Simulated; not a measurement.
# triplet ICl at 6 levels

Aim: a comparison of 6 runs (U-r2SCAN/STO-3G, U-wB97X/STO-3G, UBHLYP/STO-3G, UHSE06/STO-3G, UPBE/STO-3G, UCCSD/STO-3G) of triplet ICl. 

The calculation is run with an electronic-structure code.

46 further runs of the same task are left out: 7 that didn't finish, 39 set aside as unsound or not needed.

### 1 The structure to begin with

The species is ICl (2 atoms), meant as a triplet with charge 0. As SMILES of the parent species, `ClI`. Geometry: relaxed at GFN2-xTB. That shape belongs to the parent species and isn't relaxed for this state.

Bond lengths: Cl1–I2 2.307 Å.

### 2 The energy at U-r2SCAN/STO-3G (run 1)

The input, run.yaml:

```yaml
crystal:
  periodic: [false, false, false]
  atoms:
    - {symbol: Cl, position_ang: [0.000000, 0.000000, 0.000000]}
    - {symbol: I, position_ang: [0.000000, 0.000000, 2.306520]}
basis:
  gaussian:
    orbitals: STO-3G
magnetization:
  spin_polarized: true
  initial_magnetization: 2
hamiltonian:
  xc: r2scan
accuracy: high
```

On the command line:

```bash
$ dft run run.yaml --threads 1 --pin off --max-ram 2610MiB --events-out events.jsonl --progress --plain --runs-dir runs
```

Log:

```text
Warning: RAYON_NUM_THREADS=1 ignored (pool sized by the plan → 1); use --threads N
Functional definition: r2SCAN
  name "r2SCAN"
  parameter k0 = 0.174
  parameter k1 = 0.065
  parameter a1 = 4.9479
  exchange = r2scan_x(k0 = k0, k1 = k1, a1 = a1)
  correlation = r2scan_c
485 factors; integrals over basis functions are off by at most 7.5e-9 eV
mean field evaluation 1: about -198862.6364 eV, gradient 5.5e0 eV
mean field evaluation 2: about -198860.0777 eV, gradient 1.1e1 eV
mean field evaluation 4: about -198863.3479 eV, gradient 1.4e-1 eV
mean field evaluation 8: about -198863.3098 eV, gradient 3.8e-3 eV
mean field evaluation 16: about -198863.3098 eV, gradient 2.2e-8 eV
mean field -198863.30981067 eV, -7308.0918411496 hartree, gradient 2.2e-8 eV, S^2 2.000000; 1 other end points of the search recorded, 0 dependent functions left out
reference -198863.30981111 eV, -7308.0918411658 hartree; 36, 34 occupied and 0, 2 virtual orbitals, 485 factors
Total energy: -198863.30981111 eV, -7308.0918411658 hartree
```

Run time: 9.3 s. Hardware: 1 thread of Arm Neoverse V2, shared host; peak memory 0.22 GiB.

### 3 The energy at U-wB97X/STO-3G (run 2)

run.yaml: that of step 2 with these lines changed.

```diff
@@ -12,3 +12,3 @@
 hamiltonian:
-  xc: r2scan
+  xc: {name: wB97X}
 accuracy: high
```

On the command line:

```bash
$ dft run run.yaml --threads 1 --pin off --max-ram 2610MiB --events-out events.jsonl --progress --plain --runs-dir runs
```

Log (excerpt; [...] marks lines left out):

```text
Warning: RAYON_NUM_THREADS=1 ignored (pool sized by the plan → 1); use --threads N
Functional definition: wB97X
  name "wB97X"
[...]
      + exact_x_lr(omega)
[...]
      + integral(e_c_pw_opposite_spin*poly(b97_u_opposite, 1, cos1, cos2, cos3, cos4))
485 factors; integrals over basis functions are off by at most 7.5e-9 eV
110 factors; integrals over basis functions are off by at most 1.5e-9 eV
[...]
mean field -198863.52253287 eV, -7308.0996585461 hartree, gradient 3.8e-8 eV, S^2 2.000000; 0 other end points of the search recorded, 0 dependent functions left out
reference -198863.52253177 eV, -7308.0996585057 hartree; 36, 34 occupied and 0, 2 virtual orbitals, 485 factors
Total energy: -198863.52253177 eV, -7308.0996585057 hartree
```

Run time: 9.9 s. Hardware: 1 thread of Arm Neoverse V2, shared host; peak memory 0.38 GiB.

Runs 3 to 4 aren't shown in full; the table further down has their settings and results.

### 4 A single-point energy at UPBE/STO-3G (run 5)

The input, molecule.yaml:

```yaml
basis:
  gaussian:
    orbitals: STO-3G
crystal:
  periodic: [false, false, false]
  atoms:
    - {symbol: Cl, position_ang: [0.000000, 0.000000, 0.000000]}
    - {symbol: I, position_ang: [0.000000, 0.000000, 2.306520]}
magnetization:
  spin_polarized: true
  initial_magnetization: 2
hamiltonian:
  xc: pbe
accuracy: high
```

On the command line:

```bash
$ dft run molecule.yaml --threads 1 --pin off --max-ram 2610MiB --events-out events.jsonl --progress --plain --runs-dir runs
```

Log:

```text
Warning: RAYON_NUM_THREADS=1 ignored (pool sized by the plan → 1); use --threads N
Functional definition: PBE
  name "PBE"
  parameter kappa = 0.804
  parameter beta = 0.06672455060314922
  exchange = pbe_x(kappa = kappa, mu = beta*pi^2/3)
  correlation = pbe_c(beta = beta)
485 factors; integrals over basis functions are off by at most 7.5e-9 eV
mean field evaluation 1: about -198834.8908 eV, gradient 5.9e0 eV
mean field evaluation 2: about -198831.8285 eV, gradient 1.2e1 eV
mean field evaluation 4: about -198835.7131 eV, gradient 1.6e-1 eV
mean field evaluation 8: about -198835.7130 eV, gradient 3.0e-2 eV
mean field evaluation 16: about -198835.7155 eV, gradient 3.0e-4 eV
mean field evaluation 32: about -198835.7149 eV, gradient 1.7e-1 eV
mean field -198835.71304019 eV, -7307.0776785400 hartree, gradient 1.7e-8 eV, S^2 2.000000; 1 other end points of the search recorded, 0 dependent functions left out
reference -198835.71304164 eV, -7307.0776785934 hartree; 36, 34 occupied and 0, 2 virtual orbitals, 485 factors
Total energy: -198835.71304164 eV, -7307.0776785934 hartree
```

Wall time 3.9 s (1 thread of Arm Neoverse V2, shared host); peak memory 0.12 GiB.

### 5 A single-point energy at UCCSD/STO-3G (run 6)

The input, in.yaml:

```yaml
crystal:
  periodic: [false, false, false]
  atoms:
    - {symbol: Cl, position_ang: [0.000000, 0.000000, 0.000000]}
    - {symbol: I, position_ang: [0.000000, 0.000000, 2.306520]}
basis:
  gaussian: {orbitals: STO-3G}
total_charge: 0
scf: {omitted_lower_state_checks: [cluster_reference, increment]}
correlation: {method: ccsd, frozen_orbitals: {Cl: 5, I: 18}}
accuracy: high
magnetization: {spin_polarized: true, initial_magnetization: 2}
```

On the command line:

```bash
$ dft run in.yaml --threads 1 --pin off --max-ram 2610MiB --events-out events.jsonl --progress --plain --runs-dir runs
```

Log:

```text
Warning: RAYON_NUM_THREADS=1 ignored (pool sized by the plan → 1); use --threads N
[... 12 lines left out ...]
23 core orbitals not correlated: weight in the atoms' cores, before any rotation towards them, 1.000 or more for the frozen orbitals, at most 0.000 for the correlated occupied ones
[... 16 lines left out ...]
Total energy: -198783.58587839 eV, -7305.1620406769 hartree
Checks for a lower state left out: cluster_reference, increment
```

Run time: 0.62 s. Hardware: 1 thread of Arm Neoverse V2, shared host; peak memory 0.1 GiB.

### 6 The series

```tsv
run	level	frozen core orbitals	energy (Eh)	⟨S²⟩	wall time
1	U-r2SCAN/STO-3G	–	-7308.091841	2.000	9.3 s
2	U-wB97X/STO-3G	–	-7308.099659	2.000	9.9 s
3	UBHLYP/STO-3G	–	-7308.126370	2.000	2.2 s
4	UHSE06/STO-3G	–	-7307.517117	2.000	3.9 s
5	UPBE/STO-3G	–	-7307.077679	2.000	3.9 s
6	UCCSD/STO-3G	23	-7305.162041	2.000	0.62 s
```

### 7 What came out

| quantity | value |
| --- | --- |
| run 6: total energy | -7305.16204 Eh |
| run 6: correlation energy (23 core orbitals frozen) | -10.2 mEh |
| run 6: ⟨S²⟩ of the reference determinant | 2.000 |
| run 6: T1 diagnostic | 0.023 |

In words: Totals of different functionals can't be ranked against each other. In runs 1, 2, 3, 4, 5, 6 the basis is minimal, so the values are rough. In runs 1, 2, 3, 4, 5, 6 relativity is left out where basis or elements ask for it. All runs together took 30 s, the longest 9.9 s.
